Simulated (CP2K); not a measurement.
# CH5AlO2Si2 (SMILES O=C[SiH]1O[SiH2][AlH]1), step by step

Wanted: a geometry optimisation (GFN2-xTB), then the harmonic vibrations of CH5AlO2Si2. 

The results are computed with CP2K 2026.2.

2 further runs of the same task are left out: 2 set aside as unsound or not needed.

## 1. The structure to begin with

CH5AlO2Si2 has 11 atoms, charge 0, and is taken as a singlet. As SMILES, `O=C[SiH]1O[SiH2][AlH]1`. Geometry: a rough force-field guess. This is one conformer, not always the lowest. The run starts from this shape.

Bond lengths: O1–C2 1.285 Å, C2–Si3 1.836 Å, Si3–O4 1.652 Å, O4–Si5 1.716 Å, Si3–Al6 2.353 Å, Si5–Al6 2.331 Å, C2–H7 1.054 Å, Si3–H8 1.528 Å, Si5–H9 1.488 Å, Si5–H10 1.474 Å, Al6–H11 1.624 Å. Some angles: O1–C2–Si3 120.5°, C2–Si3–O4 113.8°, C2–Si3–Al6 111.6°, O4–Si3–Al6 95.0°, Si3–O4–Si5 102.6°, O4–Si5–Al6 94.1°, Si3–Al6–Si5 68.3°, O1–C2–H7 120.5°, Si3–C2–H7 119.0°, C2–Si3–H8 112.9°.

## 2. A structure relaxation at GFN2-xTB (run 1)

The input, molecule.pdb:

```
HETATM    1 O    MOL A   1       0.855  -2.955  -0.432  1.00  0.00           O
HETATM    2 C    MOL A   1       0.059  -2.005  -0.773  1.00  0.00           C
HETATM    3 Si   MOL A   1       0.620  -0.257  -0.724  1.00  0.00          SI
HETATM    4 O    MOL A   1      -0.544   0.828  -1.167  1.00  0.00           O
HETATM    5 Si   MOL A   1      -0.833   1.682   0.293  1.00  0.00          SI
HETATM    6 Al   MOL A   1       0.806   0.531   1.485  1.00  0.00          AL
HETATM    7 H    MOL A   1      -0.924  -2.217  -1.088  1.00  0.00           H
HETATM    8 H    MOL A   1       1.893  -0.019  -1.534  1.00  0.00           H
HETATM    9 H    MOL A   1      -2.180   1.498   0.899  1.00  0.00           H
HETATM   10 H    MOL A   1      -0.490   3.109   0.155  1.00  0.00           H
HETATM   11 H    MOL A   1       0.802  -0.254   2.907  1.00  0.00           H
END
```

The input, molecule.inp:

```
&FORCE_EVAL
  METHOD QUICKSTEP
  &DFT
    &QS
      METHOD XTB
      EPS_DEFAULT 1.0E-10
      &XTB
        GFN_TYPE TBLITE
        &TBLITE
          METHOD GFN2
        &END
        CHECK_ATOMIC_CHARGES F
      &END
    &END
    &POISSON
      PERIODIC NONE
      POISSON_SOLVER ANALYTIC
    &END
    &SCF
      SCF_GUESS ATOMIC
      EPS_SCF 1.0E-07
      MAX_SCF 150
      ADDED_MOS 2
      &DIAGONALIZATION
        ALGORITHM STANDARD
      &END
      &MIXING
        METHOD DIRECT_P_MIXING
        ALPHA 0.4
      &END
      &SMEAR ON
        METHOD FERMI_DIRAC
        ELECTRONIC_TEMPERATURE [K] 300
      &END
    &END
    &PRINT
      &MOMENTS
        PERIODIC F
        REFERENCE COM
        MAX_MOMENT 1
      &END
      &MULLIKEN OFF
      &END
      &HIRSHFELD OFF
      &END
    &END
  &END
  # structure
  &SUBSYS
    &CELL
      ABC 14.1 16.1 14.4
      PERIODIC NONE
    &END
    &TOPOLOGY
      COORD_FILE_NAME molecule.pdb
      COORD_FILE_FORMAT PDB
      CONN_FILE_FORMAT OFF
      &CENTER_COORDINATES
      &END
    &END
  &END
&END
# ionic moves
&MOTION
  &GEO_OPT
    OPTIMIZER LBFGS
    MAX_ITER 100
    MAX_FORCE 1.0E-04
    RMS_FORCE 6.7E-05
  &END
  &PRINT
    &TRAJECTORY
      &EACH
        GEO_OPT 1
      &END
    &END
    &FORCES ON
      &EACH
        GEO_OPT 1
      &END
    &END
    &RESTART OFF
    &END
    &RESTART_HISTORY OFF
    &END
  &END
&END
&GLOBAL
  PROJECT_NAME molecule
  RUN_TYPE GEO_OPT
  PRINT_LEVEL LOW
&END
```

Started as:

```
$ OMP_NUM_THREADS=1 cp2k.psmp -i molecule.inp -o molecule.out
```

Output:

```text
CP2K| version string:                                       CP2K version 2026.2
[...]
 GLOBAL| Method name                                                        CP2K
[...]
 GLOBAL| Run type                                                        GEO_OPT
[...]
                             - Atoms:                                         11
[...]
                             - Spherical basis functions:                     44
[...]
 Number of electrons:                                                         32
[...]
  *** SCF run converged in    41 steps ***
[...]
 ENERGY| Total FORCE_EVAL ( QS ) energy [hartree]            -17.286486863770140
[...]
 OPT| Step number                                                              1
[...]
 OPT| Total energy [hartree]                                      -17.3007452988
[...]
 OPT| Step number                                                             70
[...]
 OPT| Total energy [hartree]                                      -17.3527609236
[...]
 OPT| Step number                                                             71
[...]
 OPT| Total energy [hartree]                                      -17.3527611916
[...]
 ***                    GEOMETRY OPTIMIZATION COMPLETED                      ***
[...]
  *** SCF run converged in     1 steps ***
[...]
  Fermi energy:                                                -0.31148547009118
[...]
 TB_DIPOLE| Moment [Debye]          0.18893974       3.85557835       2.90302719
 TB_DIPOLE| Derivative [a.u.]       0.00000000       0.00000000       0.00000000
 ENERGY| Total FORCE_EVAL ( QS ) energy [hartree]            -17.352761191566049
[...]
```

Wall time 3 s (1 thread of Arm Neoverse V2, shared host).

Steps, from the record of the run:

```
step  energy from the first frame kept (eV)  largest force (eV/Å)
   1                                 0.0000                4.0667
   4                                -0.5183                1.6470
   7                                -1.1597                0.7409
  10                                -1.2789                0.4592
  13                                -1.3293                0.3697
  16                                -1.3461                0.3266
  19                                -1.3556                0.1038
  22                                -1.3679                0.1469
  25                                -1.3742                0.1265
  28                                -1.3812                0.2673
  31                                -1.3928                0.2754
  34                                -1.3967                0.0841
  37                                -1.4042                0.1286
  40                                -1.4075                0.1221
  43                                -1.4120                0.1441
  46                                -1.4140                0.0541
  49                                -1.4143                0.0190
  52                                -1.4146                0.0689
  55                                -1.4149                0.0211
  58                                -1.4151                0.0250
  61                                -1.4152                0.0192
  64                                -1.4153                0.0436
  67                                -1.4154                0.0085
  70                                -1.4154                0.0134
  72                                -1.4154                0.0058
```

After the run. Bond lengths: O1–C2 1.205 Å, C2–Si3 1.921 Å, Si3–O4 1.654 Å, O4–Si5 1.661 Å, Si3–Al6 2.469 Å, Si5–Al6 2.457 Å, C2–H7 1.115 Å, Si3–H8 1.475 Å, Si5–H9 1.476 Å, Si5–H10 1.477 Å, Al6–H11 1.577 Å. Some angles: O1–C2–Si3 124.6°, C2–Si3–O4 104.1°, C2–Si3–Al6 121.0°, O4–Si3–Al6 75.2°, Si3–O4–Si5 132.9°, O4–Si5–Al6 75.5°, Si3–Al6–Si5 76.2°, O1–C2–H7 119.1°, Si3–C2–H7 116.2°, C2–Si3–H8 106.1°.

## 3. The harmonic vibrations at GFN2-xTB (run 2)

The input, molecule.xyz:

```xyz
11

O      7.851175     4.882563     5.222936
C      7.264421     5.884915     5.545131
Si     8.114712     7.534674     6.042291
O      6.908487     8.661132     5.928130
Si     6.269734     9.748457     7.009411
Al     7.885211     8.446095     8.325282
H      6.152325     5.863010     5.619085
H      9.002494     7.890932     4.919529
H      4.819516     9.503545     6.889504
H      6.532995    11.056499     6.374957
H      8.391429     8.172177     9.793245
```

The input, run.py:

```python
import numpy as np
from ase.io import read
from ase.calculators.cp2k import CP2K
from ase.vibrations import Vibrations
from ase.thermochemistry import IdealGasThermo

atoms = read("molecule.xyz")
atoms.set_cell([14.2, 16.2, 14.9])
atoms.center()
template = """
&FORCE_EVAL
   METHOD QS
   &DFT
      # Quickstep
      &QS
         METHOD XTB
         EPS_DEFAULT 1.0E-10
         &XTB
            GFN_TYPE TBLITE
            &TBLITE
               METHOD GFN2
            &END TBLITE
            CHECK_ATOMIC_CHARGES F
         &END XTB
      &END QS
      # no periodic images
      &POISSON
         PERIODIC NONE
         POISSON_SOLVER ANALYTIC
      &END POISSON
      &SCF
         SCF_GUESS ATOMIC
         EPS_SCF 1.0E-08
         MAX_SCF 150
         ADDED_MOS 2
         &DIAGONALIZATION
            ALGORITHM STANDARD
         &END DIAGONALIZATION
         &MIXING
            METHOD DIRECT_P_MIXING
            ALPHA 0.4
         &END MIXING
         &SMEAR ON
            METHOD FERMI_DIRAC
            ELECTRONIC_TEMPERATURE [K] 300
         &END SMEAR
      &END SCF
      # extra output
      &PRINT
         &MOMENTS
            PERIODIC F
            REFERENCE COM
            MAX_MOMENT 1
         &END MOMENTS
         &MULLIKEN OFF
         &END MULLIKEN
         &HIRSHFELD OFF
         &END HIRSHFELD
      &END PRINT
   &END DFT
   &SUBSYS
   &END SUBSYS
&END FORCE_EVAL
"""
calculator = CP2K(command="cp2k.psmp -s", label="run", inp=template, basis_set=None, basis_set_file=None, potential_file=None, pseudo_potential=None, xc=None, cutoff=None, max_scf=None, charge=None, uks=False,
            force_eval_method=None, print_level="LOW", poisson_solver=None, stress_tensor=False)
atoms.calc = calculator
energy = atoms.get_potential_energy()
print(f"energy {energy:.6f} eV")
vib = Vibrations(atoms, delta=0.02)
vib.run()
vib.summary()
modes = vib.get_energies()[-27:]
thermo = IdealGasThermo(vib_energies=modes, potentialenergy=energy, atoms=atoms, geometry="nonlinear", symmetrynumber=1, spin=0, ignore_imag_modes=True)
thermo.get_gibbs_energy(temperature=298.15, pressure=101325.0)
```

Started as:

```
$ OMP_NUM_THREADS=1 python run.py
```

Output:

```text
energy -472.192646 eV
---------------------
  #    meV     cm^-1
---------------------
  0    1.5i     12.2i
  1    1.0i      7.8i
  2    0.7i      6.0i
  3    0.0i      0.1i
  4    0.0       0.1
  5    0.0       0.3
  6    2.7      21.6
  7    8.3      67.2
  8    9.8      79.0
  9   17.2     138.6
 10   27.9     225.4
 11   29.6     238.6
 12   38.1     307.7
 13   41.4     334.3
 14   44.6     359.8
 15   48.8     393.6
 16   50.9     410.8
 17   61.5     496.0
 18   70.9     571.9
 19   73.7     594.4
 20   75.7     610.8
 21   81.6     658.5
 22   89.5     722.2
 23   95.0     766.5
 24   99.9     805.8
 25  111.1     896.0
 26  166.8    1345.3
 27  207.0    1669.4
 28  214.6    1731.2
 29  261.0    2105.2
 30  264.0    2129.2
 31  264.9    2136.2
 32  328.8    2652.0
---------------------
Zero-point energy: 1.393 eV
Enthalpy components at T = 298.15 K:
===============================
Enthalpy components at T = 298.15 K:
===============================
E_pot               -472.193 eV
E_ZPE                  1.393 eV
Cv_trans (0->T)        0.039 eV
Cv_rot (0->T)          0.039 eV
Cv_vib (0->T)          0.193 eV
-------------------------------
U                   -470.529 eV
===============================
(C_v -> C_p)           0.026 eV
-------------------------------
H                   -470.504 eV
===============================

Entropy components at T = 298.15 K and P = 101325.0 Pa:
=================================================
{"":15s}{"S":13s}     {"T*S:13s}
S_trans (1 bar)    0.0017596 eV/K        0.525 eV
S_rot              0.0012499 eV/K        0.373 eV
S_elec             0.0000000 eV/K        0.000 eV
S_vib              0.0013075 eV/K        0.390 eV
S (1 bar -> P)    -0.0000011 eV/K       -0.000 eV
-------------------------------------------------
S                  0.0043158 eV/K        1.287 eV
=================================================

Free energy components at T = 298.15 K and P = 101325.0 Pa:
=======================
    H       -470.504 eV
 -T*S         -1.287 eV
-----------------------
    G       -471.791 eV
=======================
```

run.out:

```text
CP2K| version string:                                       CP2K version 2026.2
 CP2K| Input file name                                                   run.inp

 GLOBAL| Basis set file name                                           BASIS_SET
 GLOBAL| Potential file name                                           POTENTIAL
 GLOBAL| Coordinate file name                                      __STD_INPUT__
 GLOBAL| Method name                                                        CP2K
 GLOBAL| Project name                                                        run
 GLOBAL| Run type                                                   ENERGY_FORCE
 GLOBAL| FFT library                                                       FFTW3
 GLOBAL| Diagonalization library                                       ScaLAPACK
 GLOBAL| Global print level                                                  LOW
 GLOBAL| Total number of message passing processes                             1
 GLOBAL| Number of threads for this process                                    1
 GLOBAL| CPU model name                                                  UNKNOWN

 GENERATE|  Preliminary Number of Bonds generated:                             0
 GENERATE|  Achieved consistency in connectivity generation.

[... 3 lines left out ...]
 *** WARNING in qs_kind_types.F:2330 :: Information provided in the input ***
[... 111 lines left out ...]
  Non-self consistent dispersion energy:                        0.00001255599388
[... 26 lines left out ...]
  Step     Update method      Time    Convergence         Total energy    Change
[... 30 lines left out ...]
  Total energy (extrapolated to T->0):                        -17.35258652759599
[... 45 lines left out ...]
  Electrostatic energy:                                         0.06986058175770
[... 12 lines left out ...]
 TB_DIPOLE| Moment [Debye]          0.14253587       3.90524550       2.92219608
[... 44 lines left out ...]
  Fermi energy:                                                -0.31455367204198
[... 46 lines left out ...]
  Core Hamiltonian energy:                                    -17.54081959581940
[... 12 lines left out ...]
 TB_DIPOLE| Ref. Point [Bohr]      14.29865378      15.16704947      12.61386527
[... 44 lines left out ...]
  Non-self consistent dispersion energy:                        0.00001250383290
[... 26 lines left out ...]
  Step     Update method      Time    Convergence         Total energy    Change
[... 19 lines left out ...]
  *** SCF run converged in    17 steps ***

  Core Hamiltonian energy:                                    -17.53838343846019
  Repulsive potential energy:                                   0.12478433498805
  Electrostatic energy:                                         0.06894180482583
  Self-consistent dispersion energy:                           -0.00806790151741
  Non-self consistent dispersion energy:                        0.00001260758711
  Correction for halogen bonding:                               0.00000000000000
  Electronic entropic energy:                                  -0.00000000000000
  Fermi energy:                                                -0.31059673651108

  Total energy:                                               -17.35271259257662
  Total energy (extrapolated to T->0):                        -17.35271259257662

 TB_DIPOLE| Dipole type                                             non-periodic
 TB_DIPOLE| Ref. Point [Bohr]      14.29865378      15.16247547      12.61843926
 TB_DIPOLE| Moment [a.u.]           0.07699869       1.50891662       1.12772433
 TB_DIPOLE| Moment [Debye]          0.19571113       3.83528312       2.86638905
 TB_DIPOLE| Derivativ
```

Run time: 4.2 s. Hardware: 1 thread of Arm Neoverse V2, shared host.

## 4. Outcome

```
                                                                  quantity             value
                                  run 1, GFN2-xTB: total energy at the end      -17.35276 Eh
                run 1, GFN2-xTB: dipole moment (from atomic charges alone)            4.83 D
                               run 2, GFN2-xTB: lowest harmonic wavenumber           22 cm⁻¹
                              run 2, GFN2-xTB: highest harmonic wavenumber         2652 cm⁻¹
                                        run 2, GFN2-xTB: zero-point energy      134.4 kJ/mol
run 2, GFN2-xTB: ideal-gas entropy at 298.15 K (symmetry number 1 as used)  99.5 cal/(mol K)
```

**Reading.** The dipole (run 1, GFN2-xTB) comes from point charges on the atoms alone, without atomic dipoles, so it is partial. The optimisation (run 1, GFN2-xTB) took 71 steps and changed the energy by -1.803 eV. All 27 modes (run 2, GFN2-xTB) are real, though the softest (22 cm⁻¹) is within numerical noise.
